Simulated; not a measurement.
# CaF2: the cost of one run

Method: DFT PBE, scalar-relativistic, plane waves, PAW.

2 further runs of the same task are left out: 2 that didn't finish.

## Step 1: The structure to begin with

The structure is orthorhombic, space group Pmc2_1 (No. 26). Conventional cell: a = 3.539 Å, b = 4.162 Å, c = 5.974 Å, α = 90.00°, β = 90.00°, γ = 90.00°. Ca (site symmetry m) has 7 F at 2.22 to 2.44 Å as nearest neighbours. F (site symmetry m) is surrounded by 4 Ca at 2.41 to 2.44 Å. F (site symmetry m) is surrounded by 3 Ca at 2.22 to 2.31 Å.

As a file:

```cif
data_structure
_symmetry_space_group_name_H-M 'Pmc2_1'
_symmetry_Int_Tables_number 26
_cell_length_a 3.5390
_cell_length_b 4.1615
_cell_length_c 5.9740
_cell_angle_alpha 90.000
_cell_angle_beta 90.000
_cell_angle_gamma 90.000
_cell_volume 87.98
loop_
_atom_site_label
_atom_site_type_symbol
_atom_site_symmetry_multiplicity
_atom_site_Wyckoff_symbol
_atom_site_fract_x
_atom_site_fract_y
_atom_site_fract_z
_atom_site_occupancy
Ca1 Ca 2 a 0.00000 0.14383 0.70200 1
F1 F 2 b 0.50000 0.08639 0.97944 1
F2 F 2 a 0.00000 0.63144 0.85156 1
```

It goes back to an entry of the Materials Project, which need not be the stable form.

This cell was relaxed beforehand with the same method: volume 14.66 Å³/atom, gap on the mesh 6.29 eV.

## Step 2: The reference cell

The reference gives a free energy of -6878.5344 eV, pressure 0.00 GPa, largest force 0.004 eV/Å and gap on the mesh 6.29 eV. It was computed beforehand with the settings of the runs below.

## Step 3: Breaking the symmetry

All atoms moved at random, sigma 0.25 Å a component. Displacements in the unstrained cell, with the mean shift removed:

```tsv
atom	ux (Å)	uy (Å)	uz (Å)
Ca1	-0.097	-0.248	0.385
Ca2	0.126	0.287	-0.087
F3	0.043	-0.317	-0.397
F4	-0.373	-0.279	0.322
F5	0.053	0.165	-0.117
F6	0.248	0.393	-0.105
```

## Step 4: The disturbed cell, one point

Contents of input.yaml:

```yaml
crystal:
  lattice:
    - [3.5389610776, 0.0, 0.0]
    - [0.0, 4.1615339896, 0.0]
    - [0.0, 0.0, 5.9740247336]
  atoms:
    - { symbol: Ca, position: [-0.0275437375, 0.0842272998, 0.7664147741] }
    - { symbol: Ca, position: [0.0356823776, 0.9250371987, 0.1873539043] }
    - { symbol: F, position: [0.5120892277, 0.0101017989, 0.9130258619] }
    - { symbol: F, position: [-0.1054345391, 0.5644203974, 0.9054618785] }
    - { symbol: F, position: [0.015090101, 0.4081112396, 0.3319310489] }
    - { symbol: F, position: [0.5701165703, 1.0081020657, 0.4618125323] }
basis:
  ecutwfc: 420
kpoints:
  mp_grid: { grid: [6, 6, 4] }
hamiltonian:
  xc: pbe
scf:
  occupations: { method: gaussian, width: 0.05 }
output:
  forces: true
  stress: true
  eigenvalues: true
```

Started as:

```console
> dft run input.yaml --threads 1 --pin off --max-ram 2560MiB --backend cpu --events-out ev --progress --plain --runs-dir out
```

What time and memory should one allow on 1 thread of Arm Neoverse V2, shared host?

About 14 s, with a peak of 0.38 GiB.
